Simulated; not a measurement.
# Cu: candidate structures, part 3 of 4

Aim: relax 2 candidate structures of Cu by the same steps and rank them by energy.

DFT r2SCAN, scalar-relativistic, plane waves, PAW.

**7. Coarse relaxation (candidate B)**


Contents of input.yaml:

```yaml
crystal:
  lattice:
    - [1.3502658224, 0.7795763361, 1.7436376031]
    - [-1.3502658224, 0.7795763361, 1.7436376031]
    - [0.0, -1.5591526721, 1.7436376031]
  atoms:
    - { symbol: Cu, position: [0.0, 0.0, 0.0] }
basis:
  ecutwfc: 500
kpoints:
  mp_grid: { grid: [9, 9, 9] }
hamiltonian:
  xc: r2scan
scf:
  occupations: { method: gaussian, width: 0.1 }
  lower_state_search: "off"
output:
  forces: true
  stress: true
  eigenvalues: true
relax:
  adjacent_minimum: "off"
  f_tol: 0.04
  max_steps: 70
  cell: { stress_tol: 0.4 }
```

The program printed:

```text
Warning: RAYON_NUM_THREADS=1 ignored (pool sized by the plan → 1); use --threads N
Engine: dft, x86_64-unknown-linux-gnu
Pseudopotentials: kind: paw
Pseudopotential: Cu, paw, valence charge 19, recommended cutoff 500 eV (meta_gga), Cu.paw
Functional definition: r2SCAN
  parameter k0 = 0.174
  parameter k1 = 0.065
  parameter a1 = 4.9479
  exchange = r2scan_x(k0 = k0, k1 = k1, a1 = a1)
  correlation = r2scan_c
Crystal: 1 atoms, lattice volume = 11.012 Å³
Basis set: ecut = 500 eV, 277 PW (Γ), exchange–correlation on 72×72×72 points (64 copies of the dense FFT grid, shifted against one another)
Bands: 14, of which v1, the nominal top of the filled ones, is band 10 counted from 1 (9 counted from 0)
Symmetry: 12 space group operations
Space group: R-3m (ITA 166), of the structure as read, at distance tolerance 2.2e-5 Å
k-points: 85 of 729
Non-local potential: Cu, projectors of the file, l = 0: 3, l = 1: 2, l = 2: 3, l = 3: 1
PAW form: soft (Blöchl's): semilocal exchange-correlation on the pseudo side does not see the compensation charge
PAW frozen core: Cu, regenerated for the run's functional (the file was generated under x = pbe(κ = 0.804, μ = 0.2195149727645171), c = pbe(β = 0.06672455060314922))
PAW one-centre angular grid: Cu, 590 points (default); XC on 160 Gauss nodes
Initial density: superposition of atomic densities (neutral atoms: chi_scale 0, normalization atom), corrected by the library's trained network
Initial wavefunctions: pseudopotential atomic-orbital guess
Functional: x = r2scan, c = r2scan; τ floored in thin density (d = 2e-4 eV/Å³)
SCF iter   1: F=-6630.937161 eV  HF=-6631.026297 eV  |F-HF|=8.91e-2  |Δ(HF+E_count)|=         —  Δρ=4.27e-2  dr2=1.09e-1  dr2_τ=8.25e-4  ethr=1.77e-3  ⟨swp⟩=5.2  Hψ=6308  notcnv=0
preconditioner: auto → none  [insulator: Δε(μ)=0.113 eV  Ē_g=18.985 eV  σ=0.100 eV  W_gap=0.54  n_scr=6 (ndim 8)  ℏωp=37.1 eV  f_vac=0.000  D(μ)=0.28/eV (n_scr^D=0)  ε∞_Penn≈4.8]
SCF iter   2: F=-6630.906984 eV  HF=-6631.035696 eV  |F-HF|=1.29e-1  |Δ(HF+E_count)|=   9.40e-3  Δρ=3.84e-2  dr2=8.50e-2  dr2_τ=1.20e-3  ethr=5.74e-4  ⟨swp⟩=2.4  Hψ=3048  notcnv=0  defer=35
SCF iter   3: F=-6631.006326 eV  HF=-6631.007210 eV  |F-HF|=8.84e-4  |Δ(HF+E_count)|=   2.85e-2  Δρ=6.56e-3  dr2=2.74e-3  dr2_τ=1.58e-5  ethr=4.47e-4  ⟨swp⟩=2.1  Hψ=2356  notcnv=0  defer=35
SCF iter   4: F=-6631.006980 eV  HF=-6631.006979 eV  |F-HF|=5.88e-7  |Δ(HF+E_count)|=   2.31e-4  Δρ=3.16e-4  dr2=9.50e-6  dr2_τ=5.85e-7  ethr=1.44e-5  ⟨swp⟩=1.0  Hψ=1778  notcnv=0  defer=35
SCF iter   5: F=-6631.006985 eV  HF=-6631.006983 eV  |F-HF|=2.07e-6  |Δ(HF+E_count)|=   3.37e-6  Δρ=1.41e-4  dr2=1.25e-6  dr2_τ=3.21e-8  ethr=5.00e-8  ⟨swp⟩=2.0  Hψ=1611  notcnv=0  defer=35
SCF iter   6: F=-6631.006985 eV  HF=-6631.006985 eV  |F-HF|=1.17e-7  |Δ(HF+E_count)|=   2.63e-6  Δρ=4.69e-5  dr2=1.65e-7  dr2_τ=1.51e-9  ethr=6.58e-9  ⟨swp⟩=2.0  Hψ=1630  notcnv=0  defer=35
SCF iter   7: F=-6631.006985 eV  HF=-6631.006985 eV  |F-HF|=1.55e-11  |Δ(HF+E_count)|=   1.51e-8  Δρ=2.94e-6  dr2=3.31e-10  dr2_τ=3.22e-11  ethr=5.26e-10  ⟨swp⟩=6.0  Hψ=4984  notcnv=0
SCF 1 converged in 7 iterations: F = -6631.006985 eV  dr2 = 3.31e-10
relax step   1: F+E_penalty+E_count = -6631.00698544 eV  Δ(F+E_penalty+E_count) = +0.000e0 eV  max|allowed force component| = 0.000e0 eV/Å  Δτ_max = 0.0000 Å  P = +15.873 GPa  Ω = 11.012 Å³  (7 SCF iters, dr2 threshold 1.00e-7 eV, accepted)
Crystal: 1 atoms, lattice volume = 11.204 Å³
Basis set: ecut = 500 eV, 289 PW (Γ), exchange–correlation on 72×72×72 points (64 copies of the dense FFT grid, shifted against one another)
Initial density: handed on by an earlier stage of this run
Initial wavefunctions: those handed on with the density
iter 1 solved again at ethr=1.27e-5 eV; its pass at ethr=3.10e-3 eV (dr2=2.42e-3 eV) is discarded
SCF iter   1: F=-6631.108687 eV  HF=-6631.073762 eV  |F-HF|=3.49e-2  |Δ(HF+E_count)|=         —  Δρ=6.49e-3  dr2=2.43e-3  dr2_τ=3.78e-2  ethr=1.27e-5  ⟨swp⟩=2.0  Hψ=9665  notcnv=0
preconditioner: auto → none  [insulator: Δε(μ)=0.174 eV  Ē_g=18.507 eV  σ=0.100 eV  W_gap=0.76  n_scr=6 (ndim 8)  ℏωp=36.8 eV  f_vac=0.000  D(μ)=0.28/eV (n_scr^D=0)  ε∞_Penn≈5.0]
SCF iter   2: F=-6631.109521 eV  HF=-6631.115554 eV  |F-HF|=6.03e-3  |Δ(HF+E_count)|=   4.18e-2  Δρ=9.87e-3  dr2=5.78e-3  dr2_τ=3.95e-5  ethr=1.27e-5  ⟨swp⟩=2.0  Hψ=2720  notcnv=0  recentre
SCF iter   3: F=-6631.114212 eV  HF=-6631.114214 eV  |F-HF|=2.87e-6  |Δ(HF+E_count)|=   1.34e-3  Δρ=2.39e-3  dr2=3.08e-4  dr2_τ=8.20e-6  ethr=1.27e-5  ⟨swp⟩=2.2  Hψ=2149  notcnv=0
SCF iter   4: F=-6631.114311 eV  HF=-6631.114294 eV  |F-HF|=1.70e-5  |Δ(HF+E_count)|=   7.93e-5  Δρ=1.28e-3  dr2=9.20e-5  dr2_τ=1.13e-6  ethr=1.62e-6  ⟨swp⟩=2.5  Hψ=1991  notcnv=0
SCF iter   5: F=-6631.114326 eV  HF=-6631.114339 eV  |F-HF|=1.34e-5  |Δ(HF+E_count)|=   4.58e-5  Δρ=5.72e-4  dr2=1.95e-5  dr2_τ=1.16e-7  ethr=4.84e-7  ⟨swp⟩=2.0  Hψ=1614  notcnv=0
SCF iter   6: F=-6631.114338 eV  HF=-6631.114338 eV  |F-HF|=3.43e-7  |Δ(HF+E_count)|=   1.01e-6  Δρ=1.02e-4  dr2=6.56e-7  dr2_τ=3.07e-9  ethr=1.03e-7  ⟨swp⟩=2.2  Hψ=1571  notcnv=0
SCF iter   7: F=-6631.114338 eV  HF=-6631.114338 eV  |F-HF|=5.44e-8  |Δ(HF+E_count)|=   1.43e-8  Δρ=4.74e-5  dr2=1.50e-7  dr2_τ=4.72e-10  ethr=3.45e-9  ⟨swp⟩=1.8  Hψ=1672  notcnv=0
SCF iter   8: F=-6631.114338 eV  HF=-6631.114339 eV  |F-HF|=2.23e-8  |Δ(HF+E_count)|=   8.76e-9  Δρ=2.88e-5  dr2=5.32e-8  dr2_τ=1.66e-10  ethr=5.26e-10  ⟨swp⟩=4.0  Hψ=3905  notcnv=0
SCF 2 converged in 8 iterations: F = -6631.114338 eV  dr2 = 5.32e-8
relax step   2: F+E_penalty+E_count = -6631.11433849 eV  Δ(F+E_penalty+E_count) = -1.074e-1 eV  max|allowed force component| = 0.000e0 eV/Å  Δτ_max = 0.0000 Å  P = +8.429 GPa  Ω = 11.204 Å³  energy of the carried Pulay correction = -1.561e-4 eV  (8 SCF iters, dr2 threshold 1.00e-7 eV, accepted)
Crystal: 1 atoms, lattice volume = 11.309 Å³
Basis set: ecut = 500 eV, 307 PW (Γ), exchange–correlation on 72×72×72 points (64 copies of the dense FFT grid, shifted against one another)
iter 1 solved again at ethr=4.15e-6 eV; its pass at ethr=3.10e-3 eV (dr2=7.88e-4 eV) is discarded
SCF iter   1: F=-6631.190858 eV  HF=-6631.155655 eV  |F-HF|=3.52e-2  |Δ(HF+E_count)|=         —  Δρ=4.27e-3  dr2=7.85e-4  dr2_τ=3.43e-2  ethr=4.15e-6  ⟨swp⟩=2.4  Hψ=10444  notcnv=0
preconditioner: auto → none  [insulator: Δε(μ)=0.162 eV  Ē_g=18.337 eV  σ=0.100 eV  W_gap=0.67  n_scr=0 (ndim 8)  ℏωp=36.6 eV  f_vac=0.000  D(μ)=0.15/eV (n_scr^D=0)  ε∞_Penn≈5.0]
SCF iter   2: F=-6631.193755 eV  HF=-6631.194898 eV  |F-HF|=1.14e-3  |Δ(HF+E_count)|=   3.92e-2  Δρ=4.75e-3  dr2=1.41e-3  dr2_τ=1.32e-5  ethr=4.13e-6  ⟨swp⟩=2.0  Hψ=2721  notcnv=0
SCF iter   3: F=-6631.194709 eV  HF=-6631.194646 eV  |F-HF|=6.26e-5  |Δ(HF+E_count)|=   2.52e-4  Δρ=1.54e-3  dr2=1.63e-4  dr2_τ=3.02e-6  ethr=4.13e-6  ⟨swp⟩=2.0  Hψ=1967  notcnv=0
SCF iter   4: F=-6631.194702 eV  HF=-6631.194702 eV  |F-HF|=5.78e-8  |Δ(HF+E_count)|=   5.54e-5  Δρ=1.12e-3  dr2=8.39e-5  dr2_τ=8.66e-7  ethr=8.59e-7  ⟨swp⟩=1.4  Hψ=1852  notcnv=0
SCF iter   5: F=-6631.194720 eV  HF=-6631.194720 eV  |F-HF|=1.83e-7  |Δ(HF+E_count)|=   1.86e-5  Δρ=1.11e-4  dr2=7.17e-7  dr2_τ=3.19e-8  ethr=4.42e-7  ⟨swp⟩=2.0  Hψ=1664  notcnv=0
SCF iter   6: F=-6631.194720 eV  HF=-6631.194720 eV  |F-HF|=8.43e-9  |Δ(HF+E_count)|=   2.34e-7  Δρ=2.55e-5  dr2=4.62e-8  dr2_τ=1.50e-9  ethr=5.26e-10  ⟨swp⟩=4.7  Hψ=7047  notcnv=0
SCF 3 converged in 6 iterations: F = -6631.194720 eV  dr2 = 4.62e-8
relax step   3: F+E_penalty+E_count = -6631.19472044 eV  Δ(F+E_penalty+E_count) = -8.038e-2 eV  max|allowed force component| = 0.000e0 eV/Å  Δτ_max = 0.0000 Å  P = +3.688 GPa  Ω = 11.309 Å³  energy of the carried Pulay correction = -2.535e-4 eV  (6 SCF iters, dr2 threshold 1.00e-7 eV, accepted)
Crystal: 1 atoms, lattice volume = 11.146 Å³
Basis set: ecut = 500 eV, 283 PW (Γ), exchange–correlation on 72×72×72 points (64 copies of the dense FFT grid, shifted against one another)
iter 1 solved again at ethr=1.89e-5 eV; its pass at ethr=3.10e-3 eV (dr2=3.58e-3 eV) is discarded
SCF iter   1: F=-6631.234111 eV  HF=-6631.184355 eV  |F-HF|=4.98e-2  |Δ(HF+E_count)|=         —  Δρ=7.53e-3  dr2=3.59e-3  dr2_τ=4.71e-2  ethr=1.89e-5  ⟨swp⟩=2.2  Hψ=10905  notcnv=0
preconditioner: auto → none  [metal: Δε(μ)=0.025 eV  Ē_g=18.467 eV  σ=0.100 eV  W_gap=0.14  n_scr=0 (ndim 8)  ℏωp=36.9 eV  f_vac=0.000  D(μ)=0.33/eV (n_scr^D=0)]
SCF iter   2: F=-6631.237502 eV  HF=-6631.241249 eV  |F-HF|=3.75e-3  |Δ(HF+E_count)|=   5.69e-2  Δρ=7.45e-3  dr2=3.21e-3  dr2_τ=3.47e-5  ethr=1.89e-5  ⟨swp⟩=2.0  Hψ=2720  notcnv=0
SCF iter   3: F=-6631.240418 eV  HF=-6631.240397 eV  |F-HF|=2.19e-5  |Δ(HF+E_count)|=   8.53e-4  Δρ=1.52e-3  dr2=1.44e-4  dr2_τ=4.38e-6  ethr=1.69e-5  ⟨swp⟩=2.1  Hψ=2175  notcnv=0
SCF iter   4: F=-6631.240445 eV  HF=-6631.240421 eV  |F-HF|=2.44e-5  |Δ(HF+E_count)|=   2.39e-5  Δρ=8.59e-4  dr2=4.15e-5  dr2_τ=9.26e-7  ethr=7.58e-7  ⟨swp⟩=2.1  Hψ=1992  notcnv=0
SCF iter   5: F=-6631.240452 eV  HF=-6631.240451 eV  |F-HF|=6.60e-7  |Δ(HF+E_count)|=   3.04e-5  Δρ=1.94e-4  dr2=1.78e-6  dr2_τ=7.08e-8  ethr=2.18e-7  ⟨swp⟩=2.0  Hψ=1666  notcnv=0
SCF iter   6: F=-6631.240452 eV  HF=-6631.240452 eV  |F-HF|=9.22e-9  |Δ(HF+E_count)|=   1.50e-6  Δρ=1.48e-5  dr2=1.44e-8  dr2_τ=1.87e-9  ethr=5.26e-10  ⟨swp⟩=5.9  Hψ=8361  notcnv=0
SCF 4 converged in 6 iterations: F = -6631.240452 eV  dr2 = 1.44e-8
relax step   4: F+E_penalty+E_count = -6631.24045239 eV  Δ(F+E_penalty+E_count) = -4.573e-2 eV  max|allowed force component| = 0.000e0 eV/Å  Δτ_max = 0.0000 Å  P = +4.822 GPa  Ω = 11.146 Å³  energy of the carried Pulay correction = -1.766e-4 eV  (6 SCF iters, dr2 threshold 1.00e-7 eV, accepted)
Crystal: 1 atoms, lattice volume = 11.414 Å³
iter 1 solved again at ethr=5.11e-5 eV; its pass at ethr=3.10e-3 eV (dr2=9.72e-3 eV) is discarded
SCF iter   1: F=-6631.241386 eV  HF=-6631.236455 eV  |F-HF|=4.93e-3  |Δ(HF+E_count)|=         —  Δρ=1.19e-2  dr2=9.93e-3  dr2_τ=1.18e-2  ethr=5.11e-5  ⟨swp⟩=2.0  Hψ=10099  notcnv=0
preconditioner: auto → none  [insulator: Δε(μ)=0.238 eV  Ē_g=18.215 eV  σ=0.100 eV  W_gap=0.87  n_scr=0 (ndim 8)  ℏωp=36.5 eV  f_vac=0.000  D(μ)=0.13/eV (n_scr^D=0)  ε∞_Penn≈5.0]
SCF iter   2: F=-6631.234640 eV  HF=-6631.254277 eV  |F-HF|=1.96e-2  |Δ(HF+E_count)|=   1.78e-2  Δρ=1.63e-2  dr2=1.58e-2  dr2_τ=1.14e-4  ethr=5.11e-5  ⟨swp⟩=2.3  Hψ=2689  notcnv=0
SCF iter   3: F=-6631.248484 eV  HF=-6631.250270 eV  |F-HF|=1.79e-3  |Δ(HF+E_count)|=   4.01e-3  Δρ=5.11e-3  dr2=1.40e-3  dr2_τ=1.88e-5  ethr=5.11e-5  ⟨swp⟩=2.0  Hψ=2177  notcnv=0
SCF iter   4: F=-6631.249903 eV  HF=-6631.249896 eV  |F-HF|=7.14e-6  |Δ(HF+E_count)|=   3.74e-4  Δρ=3.92e-4  dr2=4.50e-6  dr2_τ=1.19e-7  ethr=7.36e-6  ⟨swp⟩=2.1  Hψ=2040  notcnv=0
SCF iter   5: F=-6631.249909 eV  HF=-6631.249907 eV  |F-HF|=1.37e-6  |Δ(HF+E_count)|=   1.15e-5  Δρ=1.76e-4  dr2=1.63e-6  dr2_τ=3.25e-8  ethr=2.37e-8  ⟨swp⟩=2.9  Hψ=2108  notcnv=0
SCF iter   6: F=-6631.249904 eV  HF=-6631.249910 eV  |F-HF|=5.66e-6  |Δ(HF+E_count)|=   2.97e-6  Δρ=3.02e-4  dr2=5.36e-6  dr2_τ=3.82e-8  ethr=8.56e-9  ⟨swp⟩=2.1  Hψ=1906  notcnv=0
SCF iter   7: F=-6631.249908 eV  HF=-6631.249909 eV  |F-HF|=5.33e-7  |Δ(HF+E_count)|=   1.14e-6  Δρ=1.03e-4  dr2=6.30e-7  dr2_τ=3.08e-9  ethr=8.56e-9  ⟨swp⟩=2.0  Hψ=1627  notcnv=0
SCF iter   8: F=-6631.249909 eV  HF=-6631.249909 eV  |F-HF|=1.12e-7  |Δ(HF+E_count)|=   8.32e-8  Δρ=4.71e-5  dr2=1.36e-7  dr2_τ=5.29e-10  ethr=3.32e-9  ⟨swp⟩=1.0  Hψ=1211  notcnv=0
SCF iter   9: F=-6631.249909 eV  HF=-6631.249909 eV  |F-HF|=1.19e-9  |Δ(HF+E_count)|=   1.81e-8  Δρ=4.72e-6  dr2=1.48e-9  dr2_τ=1.65e-11  ethr=5.26e-10  ⟨swp⟩=5.6  Hψ=5461  notcnv=0
SCF 5 converged in 9 iterations: F = -6631.249909 eV  dr2 = 1.48e-9
relax step   5: F+E_penalty+E_count = -6631.24990887 eV  Δ(F+E_penalty+E_count) = -9.456e-3 eV  max|allowed force component| = 0.000e0 eV/Å  Δτ_max = 0.0000 Å  P = +0.454 GPa  Ω = 11.414 Å³  energy of the carried Pulay correction = -3.690e-4 eV  (9 SCF iters, dr2 threshold 1.00e-7 eV, accepted)
Crystal: 1 atoms, lattice volume = 11.446 Å³
iter 1 solved again at ethr=7.74e-7 eV; its pass at ethr=3.10e-3 eV (dr2=1.47e-4 eV) is discarded
SCF iter   1: F=-6631.250050 eV  HF=-6631.249633 eV  |F-HF|=4.17e-4  |Δ(HF+E_count)|=         —  Δρ=1.45e-3  dr2=1.48e-4  dr2_τ=4.65e-4  ethr=7.74e-7  ⟨swp⟩=3.0  Hψ=9680  notcnv=0
preconditioner: auto → none  [insulator: Δε(μ)=0.291 eV  Ē_g=18.145 eV  σ=0.100 eV  W_gap=0.92  n_scr=0 (ndim 8)  ℏωp=36.4 eV  f_vac=0.000  D(μ)=0.12/eV (n_scr^D=0)  ε∞_Penn≈5.0]
SCF iter   2: F=-6631.250002 eV  HF=-6631.250256 eV  |F-HF|=2.54e-4  |Δ(HF+E_count)|=   6.23e-4  Δρ=1.86e-3  dr2=2.06e-4  dr2_τ=1.58e-6  ethr=7.74e-7  ⟨swp⟩=2.0  Hψ=2341  notcnv=0
SCF iter   3: F=-6631.250187 eV  HF=-6631.250199 eV  |F-HF|=1.18e-5  |Δ(HF+E_count)|=   5.67e-5  Δρ=4.26e-4  dr2=9.30e-6  dr2_τ=1.76e-7  ethr=7.74e-7  ⟨swp⟩=2.3  Hψ=1915  notcnv=0
SCF iter   4: F=-6631.250194 eV  HF=-6631.250193 eV  |F-HF|=2.73e-7  |Δ(HF+E_count)|=   5.63e-6  Δρ=6.14e-5  dr2=1.40e-7  dr2_τ=6.92e-9  ethr=4.89e-8  ⟨swp⟩=2.1  Hψ=2001  notcnv=0
SCF iter   5: F=-6631.250194 eV  HF=-6631.250194 eV  |F-HF|=3.09e-8  |Δ(HF+E_count)|=   3.01e-7  Δρ=3.70e-5  dr2=6.20e-8  dr2_τ=1.21e-9  ethr=5.26e-10  ⟨swp⟩=7.1  Hψ=7328  notcnv=0
SCF 6 converged in 5 iterations: F = -6631.250194 eV  dr2 = 6.20e-8
relax step   6: F+E_penalty+E_count = -6631.25019378 eV  Δ(F+E_penalty+E_count) = -2.849e-4 eV  max|allowed force component| = 0.000e0 eV/Å  Δτ_max = 0.0000 Å  P = -0.033 GPa  Ω = 11.446 Å³  energy of the carried Pulay correction = -3.937e-4 eV  (5 SCF iters, dr2 threshold 1.00e-7 eV, accepted)
Basis set: ecut = 500 eV, 283 PW (Γ), exchange–correlation on 80×80×80 points (64 copies of the dense FFT grid, shifted against one another)
Initial wavefunctions: pseudopotential atomic-orbital guess (no wavefunctions were taken with the density)
iter 1 solved again at ethr=6.86e-8 eV; its pass at ethr=3.10e-3 eV (dr2=1.30e-5 eV) is discarded
SCF iter   1: F=-6631.251284 eV  HF=-6631.250082 eV  |F-HF|=1.20e-3  |Δ(HF+E_count)|=         —  Δρ=1.77e-3  dr2=1.30e-5  dr2_τ=1.46e-5  ethr=6.86e-8  ⟨swp⟩=3.0  Hψ=9765  notcnv=0
preconditioner: auto → none  [insulator: Δε(μ)=0.299 eV  Ē_g=18.143 eV  σ=0.100 eV  W_gap=0.92  n_scr=0 (ndim 8)  ℏωp=36.4 eV  f_vac=0.000  D(μ)=0.12/eV (n_scr^D=0)  ε∞_Penn≈5.0]
SCF iter   2: F=-6631.251296 eV  HF=-6631.250997 eV  |F-HF|=2.99e-4  |Δ(HF+E_count)|=   9.15e-4  Δρ=8.89e-4  dr2=2.55e-6  dr2_τ=2.89e-5  ethr=6.82e-8  ⟨swp⟩=2.0  Hψ=1990  notcnv=0
SCF iter   3: F=-6631.251297 eV  HF=-6631.251291 eV  |F-HF|=6.18e-6  |Δ(HF+E_count)|=   2.94e-4  Δρ=3.30e-4  dr2=4.83e-6  dr2_τ=1.14e-6  ethr=1.34e-8  ⟨swp⟩=2.0  Hψ=2270  notcnv=0
SCF iter   4: F=-6631.251296 eV  HF=-6631.251291 eV  |F-HF|=5.13e-6  |Δ(HF+E_count)|=   3.78e-7  Δρ=1.21e-4  dr2=1.67e-7  dr2_τ=4.46e-7  ethr=1.34e-8  ⟨swp⟩=2.0  Hψ=2003  notcnv=0
SCF iter   5: F=-6631.251298 eV  HF=-6631.251298 eV  |F-HF|=3.96e-9  |Δ(HF+E_count)|=   6.91e-6  Δρ=9.83e-6  dr2=7.12e-9  dr2_τ=1.55e-9  ethr=8.80e-10  ⟨swp⟩=2.0  Hψ=2005  notcnv=0
SCF iter   6: F=-6631.251298 eV  HF=-6631.251298 eV  |F-HF|=2.87e-9  |Δ(HF+E_count)|=   4.29e-9  Δρ=3.50e-6  dr2=4.40e-10  dr2_τ=2.71e-10  ethr=3.37e-12  ⟨swp⟩=3.0  Hψ=4510  notcnv=0
SCF 7 converged in 6 iterations: F = -6631.251298 eV  dr2 = 4.40e-10
relax step   7: F+E_penalty+E_count = -6631.25129757 eV  Δ(F+E_penalty+E_count) = -1.104e-3 eV  max|allowed force component| = 0.000e0 eV/Å  Δτ_max = 0.0000 Å  P = -0.026 GPa  Ω = 11.446 Å³  stress off target by 1.72e-1 GPa  SCF on the basis re-selected at this cell (its energy is not comparable with the rows above)  (6 SCF iters)
basis re-selected at this cell: Δ(F+E_penalty+E_count) = -1.104e-3 eV, ΔP = +0.007 GPa vs the last step (what re-selecting the basis moved, of the pressure what is left beyond the Pulay correction that the steps carried, after the strain that the cell walked since its last selection, with what the two solves' SCF thresholds leave and, on support functions, any second-order correction that the steps lacked; it is no measure of the basis error at this ecutwfc). The dense FFT grid was sized anew with the basis: this SCF ran on 20×20×20 points, the steps before it on 18×18×18, so part of this shift can come from that change (see relax.cell in the input reference). This SCF's stress stands 1.72e-1 GPa from its target on what of the cell is left free (relax.cell.stress_tol is 4.00e-1 GPa) and its largest allowed force component is 0.00e0 eV/Å (relax.f_tol is 4.00e-2 eV/Å): within both
SCF converged after 6 iterations
Free energy (F): -6631.251298 eV
Harris-Foulkes:  -6631.251298 eV  (|F-HF|=2.87e-9)
Internal energy: -6631.250673 eV  (E = F + TS)
E sigma→0 (E₀):  -6631.250985 eV
Entropy (-TS):   -0.000624 eV (-0.624 meV/atom)
Fermi energy:    17.312096 eV
--- Per-component energies (eV) ---
  E_band       = -374.843807
  E_kinetic    = 300.063295
  E_local      = -4003.220462  (includes V_loc(G=0)·N_el)
  E_nonlocal   = 395.363019
  E_hartree    = 1769.984766
  E_xc         = -83.937398
  E_vxc        = -124.882704  (∫ρ·V_xc dr)
  E_paw        = -1678.129056  (= ΣΔE_a)
  E_vpaw       = -491.130609  (= ΣTr[D̂ρ^β])
  E_aug_tail   = 0.000154  (compensation charges beyond the density's cutoff)
  E_vtau       = 8.993701  (kinetic-family band-sum trace: ∫τ·v_τ [+ j·A + Jᵃ·Aᵃ] dr)
  E_ewald      = -3331.073883
  E_core_change = -0.301108  (= ΣΔE_core)
  E_smearing   = -0.000624  (= −TS)
  E_closure    = 0.000000  (closes the sum)
  Σ components = -6631.251298   (vs F -6631.251298, Δ=0.00e0)
--- Forces (eV/Å), atoms counted from 1 ---
  atom   1  Cu     0.00000000     0.00000000     0.00000000
  max |Σ_I F_I| component: 8.22e-33 eV/Å
--- Stress (GPa, compression-positive) ---
       -0.125708      -0.000000       0.000000
       -0.000000      -0.125708       0.000000
        0.000000       0.000000       0.172352
  P = ⅓ Tr σ = -0.0264 GPa (-0.264 kbar)
--- Band table (eV; the first three rows and the last of 85) ---
  k-point 0: bands = ["-99.2663", "-55.0199", "-55.0199", "-55.0199", "7.2669", "14.0377", "14.0377", "14.0463", "14.9031", "14.9031", "40.8826", "43.9491", "43.9491", "44.0276"]
  k-point 1: bands = ["-99.2644", "-55.0345", "-55.0221", "-55.0220", "7.7422", "13.9395", "14.1195", "14.1280", "14.8755", "14.8755", "37.8242", "41.7473", "42.8488", "42.9090"]
  k-point 2: bands = ["-99.2596", "-55.0714", "-55.0276", "-55.0275", "9.0869", "13.7639", "14.2063", "14.2161", "14.9397", "14.9405", "31.8761", "41.0811", "41.6317", "41.6822"]
  k-point 84: bands = ["-99.2493", "-55.1398", "-55.0489", "-55.0408", "12.0646", "13.8195", "14.1310", "14.5781", "15.4810", "17.4295", "21.6228", "35.6483", "38.7583", "39.5108"]
--- Relaxed structure (6 steps of the walk, 6 accepted, 1 SCFs on fresh bases) ---
  F+E_penalty+E_count = -6631.25129757 eV   max|allowed force component| = 0.000e0 eV/Å   (the final SCF, on the basis selected at the relaxed cell)
  cell:  # Å, volume = 11.4460 Å³
    - [1.2654518274603257, 0.7306089532504454, 2.0633399448004877]
    - [-1.2654518274603257, 0.7306089532504454, 2.0633399448004877]
    - [2.527527420102456e-34, -1.4612179064417232, 2.063339944821438]
  atoms:
    - { symbol: Cu, position: [0.0, 0.0, 0.0] }
```

Wall time 8.7 s (1 thread of an x86-64 CPU, shared host); peak memory 0.38 GiB.

Relaxation path:

| step | E - E(step 1) (eV/cell) | largest force component (eV/Å) | pressure (GPa) | volume (Å³) |
| --- | --- | --- | --- | --- |
| 1 | 0.0000 | 0.0000 | 15.87 | 11.01 |
| 2 | -0.1074 | 0.0000 | 8.43 | 11.20 |
| 3 | -0.1877 | 0.0000 | 3.69 | 11.31 |
| 4 | -0.2335 | 0.0000 | 4.82 | 11.15 |
| 5 | -0.2429 | 0.0000 | 0.45 | 11.41 |
| 6 | -0.2432 | 0.0000 | -0.03 | 11.45 |
| 7 | -0.2443 | 0.0000 | -0.03 | 11.45 |

Step 1 is the start. Step 7 repeats the geometry before it on a plane-wave basis chosen anew for that cell, so its energy need not be comparable with the rows above.

Lengths and angles in the start's conventional setting:

|  | before | after | change |
| --- | --- | --- | --- |
| a (Å) | 2.701 | 2.531 | -6.3 % |
| b (Å) | 2.701 | 2.531 | -6.3 % |
| c (Å) | 5.231 | 6.190 | +18.3 % |
| volume (Å³/atom) | 11.01 | 11.45 | +3.9 % |
| shortest distance (Å) | 2.339 | 2.528 | +8.1 % |
| space group (0.01 Å) | R-3m | Fm-3m | changed |

Forces and stress were held to the start's 12 operations: a distortion of lower symmetry was not tested.

(Part 3 of 4 ends here.)
